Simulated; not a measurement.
Debugging vertical energies of changing the electron count of C3H7Al, SMILES C=[C](C)[AlH2] (the DFT code, driven from Python).

The script, `c3h7al.py`:
```python
# -*- coding: utf-8 -*-
import dft as az

SETTINGS = {
    "basis_set": "6-31G*",
    "xc": "r2SCAN",
    "vdw": "d4",
    "occupations": "fermi_dirac",
    "width_ev": 0.1,
}


def energy(molecule, charge=0, unpaired=0):
    calc = (
        molecule.calculation()
        .basis(gaussian=SETTINGS["basis_set"])
        .functional(SETTINGS["xc"], dispersion=SETTINGS["vdw"])
        .occupations(SETTINGS["occupations"], width=SETTINGS["width_ev"])
    )
    if charge:
        calc = calc.charge(charge)
    if unpaired:
        calc = calc.spin("collinear", total=unpaired)
    return calc.run(threads=1, pin="off").report["free_energy_ev"]

GEOMETRY = """
C    -0.39900    1.42900   -0.03400
C    -0.05180    0.19670    0.03190
C    -0.38750   -0.62410    1.23500
Al    0.93050   -0.63410   -1.52060
H    -0.25230    2.05880   -0.95290
H    -0.97480    1.95860    0.77840
H    -1.36860   -1.00450    1.18860
H     0.37920   -1.47100    1.31400
H    -0.24120    0.00020    2.21400
H     1.14810    0.21200   -2.81040
H     1.28280   -2.17860   -1.42350
"""

geometry = az.Crystal.molecule()
for line in GEOMETRY.strip().splitlines():
    symbol, *xyz = line.split()
    geometry = geometry.atom(symbol, [float(v) for v in xyz])

parent = energy(geometry, 0, 0)
cation = energy(geometry, 1, 1)
print(f"E(N)   = {parent:.5f} eV")
print(f"E(N-1) = {cation:.5f} eV  (1 unpaired)")
print(f"vertical ionisation energy {cation - parent:.3f} eV")
```

```console
$ python c3h7al.py
Traceback (most recent call last):
  File "c3h7al.py", line 45, in <module>
    parent = energy(geometry, 0, 0)
  File "c3h7al.py", line 24, in energy
    return calc.run(threads=1, pin="off").report["free_energy_ev"]
           ~~~~~~~~^^^^^^^^^^^^^^^^^^^^^^
  ...
dft.RefusalError: invalid value for `basis.gaussian`: such a run doesn't read scf.occupations; remove what it names
$ echo $?
1
```
(Library frames cut from the traceback.)

Find the fault and give the corrected script.

The fault: in this program a Gaussian-basis run takes no smearing. The correction:

```diff
--- before
+++ after
@@ -7,4 +7,2 @@
     "vdw": "d4",
-    "occupations": "fermi_dirac",
-    "width_ev": 0.1,
 }
@@ -17,3 +15,2 @@
         .functional(SETTINGS["xc"], dispersion=SETTINGS["vdw"])
-        .occupations(SETTINGS["occupations"], width=SETTINGS["width_ev"])
     )
```

The mended script runs so:

Output of `python c3h7al.py`:
```text
E(N)   = -9817.12809 eV
E(N-1) = -9807.85608 eV  (1 unpaired)
vertical ionisation energy 9.272 eV
```

Caveats:
- Total energies depend on the basis set; only differences at equal settings carry meaning.
- The geometry is a force-field or estimated start, not a minimum of this method, and the basis set is short of its limit. All parts are taken at fixed geometry, without zero-point energy. At an unrelaxed start these energies can be a whole eV from those at the minimum, and a small affinity can change sign.
- Run time: 22 s on 1 thread of Arm Neoverse V1 (shared host), peak memory 0.29 GiB.
